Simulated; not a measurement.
# HfTe2: the cost of one run

Program: an electronic-structure code. Level of theory: DFT PBE+D3(BJ), scalar-relativistic, plane waves, PAW. These are calculated values, not measurements.

## Step 1: The structure to begin with

Symmetry: P-3m1, No. 164, trigonal system. Conventional cell: a = 4.241 Å, b = 4.241 Å, c = 32.000 Å, α = 90.00°, β = 90.00°, γ = 120.00°. Hf (site symmetry -3m) is surrounded by 6 Te at 3.04 Å. Te (site symmetry 3m) is surrounded by 3 Hf at 3.04 Å.

Coordinates:

```xyz
3
Lattice="4.2414 0.0000 0.0000 -2.1207 3.6731 0.0000 0.0000 0.0000 32.0000" Properties=species:S:1:pos:R:3 pbc="T T T"
Hf    0.0000    0.0000   16.0000
Te    0.0000    2.4488   17.7987
Te    2.1207    1.2244   14.2013
```

## Step 2: A first look at the start

Along c the cell is not periodic, so the sheet has no images above or below.

Contents of input.yaml:

```yaml
crystal:
  lattice:
    - [4.241364, 0.0, 0.0]
    - [-2.120682, 3.6731289707, 0.0]
    - [0.0, 0.0, 32.0]
  atoms:
    - { symbol: Hf, position: [0.0, 0.0, 0.5] }
    - { symbol: Te, position: [0.3333333333, 0.6666666667, 0.5562087467] }
    - { symbol: Te, position: [0.6666666667, 0.3333333333, 0.4437912533] }
  periodic: [true, true, false]
basis:
  ecutwfc: 420
kpoints:
  mp_grid: { grid: [6, 6, 1] }
hamiltonian:
  xc: pbe
  dispersion: d3bj
scf:
  occupations: { method: gaussian, width: 0.1 }
output:
  forces: true
  stress: true
  eigenvalues: true
```

What time and memory should one allow on 1 thread of an Arm CPU, shared host?

About 8.3 s, with a peak of 0.62 GiB.
